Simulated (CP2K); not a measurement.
# C2F2N2Si (SMILES N#C[Si](F)(F)C#N): PM6

Aim: the vertical singlet–triplet gap of C2F2N2Si at PM6, from 2 runs. 

The calculation is run with CP2K 2026.2.

3 further runs of the same task are left out: 1 that didn't finish, 2 set aside as unsound or not needed.

### 1 Starting point

The species is C2F2N2Si (7 atoms), meant as a singlet with charge 0. As SMILES, `N#C[Si](F)(F)C#N`. The coordinates come from a GFN2-xTB relaxation.

Bond lengths: N1–C2 1.143 Å, C2–Si3 1.857 Å, Si3–F4 1.587 Å, Si3–F5 1.587 Å, Si3–C6 1.857 Å, C6–N7 1.143 Å. Angles: N1–C2–Si3 179.1°, C2–Si3–F4 110.4°, C2–Si3–F5 110.5°, C2–Si3–C6 110.2°, F4–Si3–F5 104.7°, F4–Si3–C6 110.4°, F5–Si3–C6 110.5°, Si3–C6–N7 179.1°.

### 2 Energy and forces at PM6

File molecule.xyz:

```xyz
7

N      0.564150    -2.126280     1.620800
C      0.282190    -1.367590     0.814350
Si    -0.171370    -0.113990    -0.478130
F     -1.676710    -0.315480    -0.939800
F      0.687010    -0.337050    -1.794350
C      0.078340     1.604790     0.178510
N      0.236380     2.655600     0.598620
```

File run.inp:

```
&global
  project run
  run_type ENERGY_FORCE
  print_level MEDIUM
&end global

&force_eval
  method QUICKSTEP
  &dft
    &qs
      method PM6
      eps_default 1.0E-10
      &se
        &coulomb
          cutoff [angstrom] 50
          rc_range [angstrom] 0
        &end coulomb
        &exchange
          cutoff [angstrom] 50
          rc_range [angstrom] 0
        &end exchange
      &end se
    &end qs
    &poisson
      periodic NONE
      poisson_solver ANALYTIC
    &end poisson
    &scf
      scf_guess ATOMIC
      eps_scf 1.0E-06
      max_scf 100
      &diagonalization
        algorithm STANDARD
      &end diagonalization
      &mixing
        method DIRECT_P_MIXING
        alpha 0.4
      &end mixing
    &end scf
    &print
      &moments
        periodic F
        reference COM
        max_moment 1
      &end moments
      &mo ON
        energies T
        occupation_numbers T
        ndigits 6
        &each
          qs_scf 0
        &end each
        add_last NUMERIC
      &end mo
      &hirshfeld OFF
      &end hirshfeld
    &end print
  &end dft
  &subsys
    &cell
      abc 18.4 20.8 19.4
      periodic NONE
    &end cell
    &topology
      coord_file_name molecule.xyz
      coord_file_format XYZ
      &center_coordinates
      &end center_coordinates
    &end topology
  &end subsys
  &print
    &forces ON
    &end forces
  &end print
&end force_eval
```

Command:

```bash
$ OMP_NUM_THREADS=1 cp2k.psmp -i run.inp -o run.out
```

The log of the run, shortened:

```text
CP2K| version string:                                       CP2K version 2026.2
[...]
 GLOBAL| Method name                                                        CP2K
[...]
 GLOBAL| Run type                                                   ENERGY_FORCE
[...]
                             - Atoms:                                          7
[...]
                             - Spherical basis functions:                     33
[...]
 Number of electrons:                                                         36
[...]
     1 P_Mix/Diag. 0.40E+00    0.0     0.94077616       -52.4075398012 -5.24E+01
[...]
    16 DIIS/Diag.  0.91E-07    0.0     0.00000020       -59.6046021621 -3.51E-12
  *** SCF run converged in    16 steps ***
  Core-core repulsion energy [eV]:                           2629.65294922134444
  Core Hamiltonian energy [eV]:                             -2681.78052618085121
  Two-electron integral energy [eV]:                        -3139.59226418110984
  Electronic energy [eV]:                                   -4251.57665827140590
  Total energy [eV]:                                        -1621.92370905006169
  Atomic reference energy [eV]:                              1616.00928426877613
  Heat of formation [kcal/mol]:                              -136.38988637315336
[...]
 SE_DIPOLE| Moment [Debye]          0.58663354       0.39549193       1.66024139
 SE_DIPOLE| Derivative [a.u.]       0.00000000       0.00000000       0.00000000
 ENERGY| Total FORCE_EVAL ( QS ) energy [hartree]            -59.604602162094011
 FORCES| Atomic forces [hartree/bohr]
 FORCES|   Atom     x               y               z               |f|
 FORCES|      1  9.83808513E-03 -2.59764808E-02  2.80605017E-02   3.94836324E-02
 FORCES|      2 -1.47338174E-02  3.57584362E-02 -4.20461268E-02   5.71281709E-02
 FORCES|      3  1.09714867E-03  9.38680478E-04  3.90935431E-03   4.16748214E-03
 FORCES|      4  1.28435036E-02  2.13858363E-03  5.97425634E-03   1.43255319E-02
 FORCES|      5 -5.88474621E-03  2.33220483E-03  1.27405417E-02   1.42264128E-02
 FORCES|      6 -8.70120219E-03 -5.11786694E-02 -2.33231679E-02   5.69116621E-02
 FORCES|      7  5.54102837E-03  3.59872451E-02  1.46846407E-02   3.92609663E-02
 FORCES| Sum    -2.77555756E-16  1.42941214E-15  9.99200722E-16
 FORCES| Total atomic force                                       1.76597236E-15
[...]
```

Run time: 0.4 s. Hardware: 1 thread of Arm Neoverse N1, shared host; peak memory 0.14 GiB.

### 3 The triplet at the same level

molecule.xyz is that of step 2.

File qs.inp:

```
&GLOBAL
    PROJECT_NAME qs
    RUN_TYPE ENERGY_FORCE
    PRINT_LEVEL MEDIUM
&END GLOBAL

&FORCE_EVAL
    METHOD Quickstep
    &DFT
        CHARGE 0
        MULTIPLICITY 3
        UKS T
        &QS
            METHOD PM6
            EPS_DEFAULT 1.0E-10
            &SE
                &COULOMB
                    CUTOFF [angstrom] 50
                    RC_RANGE [angstrom] 0
                &END COULOMB
                &EXCHANGE
                    CUTOFF [angstrom] 50
                    RC_RANGE [angstrom] 0
                &END EXCHANGE
            &END SE
        &END QS
        &POISSON
            PERIODIC NONE
            POISSON_SOLVER ANALYTIC
        &END POISSON
        &SCF
            SCF_GUESS ATOMIC
            EPS_SCF 1.0E-06
            MAX_SCF 150
            ADDED_MOS 8
            &DIAGONALIZATION
                ALGORITHM STANDARD
            &END DIAGONALIZATION
            &MIXING
                METHOD DIRECT_P_MIXING
                ALPHA 0.4
            &END MIXING
        &END SCF
        &PRINT
            &MOMENTS
                PERIODIC F
                REFERENCE COM
                MAX_MOMENT 1
            &END MOMENTS
            &MO ON
                ENERGIES T
                OCCUPATION_NUMBERS T
                NDIGITS 6
                &EACH
                    QS_SCF 0
                &END EACH
                ADD_LAST NUMERIC
            &END MO
            &HIRSHFELD OFF
            &END HIRSHFELD
        &END PRINT
    &END DFT
    &SUBSYS
        &CELL
            ABC [angstrom] 18.4 20.8 19.4
            PERIODIC NONE
        &END CELL
        &TOPOLOGY
            COORD_FILE_NAME molecule.xyz
            COORD_FILE_FORMAT XYZ
            &CENTER_COORDINATES
            &END CENTER_COORDINATES
        &END TOPOLOGY
    &END SUBSYS
    &PRINT
        &FORCES ON
        &END FORCES
    &END PRINT
&END FORCE_EVAL
```

Command:

```bash
$ OMP_NUM_THREADS=1 cp2k.psmp -i qs.inp -o qs.out
```

The log of the run, shortened:

```text
CP2K| version string:                                       CP2K version 2026.2
[...]
 GLOBAL| Method name                                                        CP2K
[...]
 GLOBAL| Run type                                                   ENERGY_FORCE
[...]
                             - Atoms:                                          7
[...]
                             - Spherical basis functions:                     33
[...]
 Number of electrons:                                                         19
[...]
     1 P_Mix/Diag. 0.40E+00    0.0     0.47379424       -52.4075398012 -5.24E+01
[...]
    49 DIIS/Diag.  0.43E-06    0.0     0.00000078       -59.4057899507 -3.70E-11
  *** SCF run converged in    49 steps ***
  Core-core repulsion energy [eV]:                           2629.65294922134444
  Core Hamiltonian energy [eV]:                             -2670.94412031392767
  Two-electron integral energy [eV]:                        -3150.44516511472921
  Electronic energy [eV]:                                   -4246.16670287129182
  Total energy [eV]:                                        -1616.51375364994806
  Atomic reference energy [eV]:                              1616.00928426877613
  Heat of formation [kcal/mol]:                               -11.63334121595312
[...]
 SE_DIPOLE| Moment [Debye]         -0.32087512      -0.20611847      -0.85958846
 SE_DIPOLE| Derivative [a.u.]       0.00000000       0.00000000       0.00000000
 ENERGY| Total FORCE_EVAL ( QS ) energy [hartree]            -59.405789950694555
 FORCES| Atomic forces [hartree/bohr]
 FORCES|   Atom     x               y               z               |f|
 FORCES|      1  7.43089814E-03 -2.70871484E-02  2.13860340E-02   3.53028937E-02
 FORCES|      2 -9.94809271E-03  5.12974064E-02 -2.90732962E-02   5.97966972E-02
 FORCES|      3 -9.83257033E-03 -6.28537547E-03 -2.63660833E-02   2.88332401E-02
 FORCES|      4  2.02308839E-02  3.57451207E-03  1.03204211E-02   2.29908002E-02
 FORCES|      5 -8.78263474E-03  3.85933835E-03  2.08088976E-02   2.29137379E-02
 FORCES|      6 -2.29859755E-03 -5.93381023E-02 -5.28350397E-03   5.96171901E-02
 FORCES|      7  3.20011329E-03  3.39793694E-02  8.20753076E-03   3.51027325E-02
 FORCES| Sum     6.66133815E-16  4.71844785E-16 -7.77156117E-16
 FORCES| Total atomic force                                       1.12709511E-15
[...]
```

It took 0.54 s on 1 thread of Arm Neoverse N1, shared host; peak memory 0.14 GiB.

### 4 What came out

At PM6:

```
                                          quantity            value
                             singlet: total energy     -59.60460 Eh
                            singlet: dipole moment           1.80 D
                              singlet: HOMO energy        -12.16 eV
singlet: heat of formation at this unrelaxed shape  -136.4 kcal/mol
                 singlet: largest force on an atom       2.938 eV/Å
                             triplet: total energy     -59.40579 Eh
                            triplet: dipole moment           0.94 D
       triplet: HOMO energy (highest over α and β)         -6.77 eV
        triplet: LUMO energy (lowest over α and β)         -6.69 eV
triplet: heat of formation at this unrelaxed shape   -11.6 kcal/mol
                 triplet: largest force on an atom       3.075 eV/Å
  vertical energy of the triplet above the singlet         5.410 eV
```

What this shows: At this shape the triplet lies 5.41 eV (125 kcal/mol) above the singlet. The largest force (singlet) is 2.94 eV/Å: the shape isn't a stationary point for this species at this level.
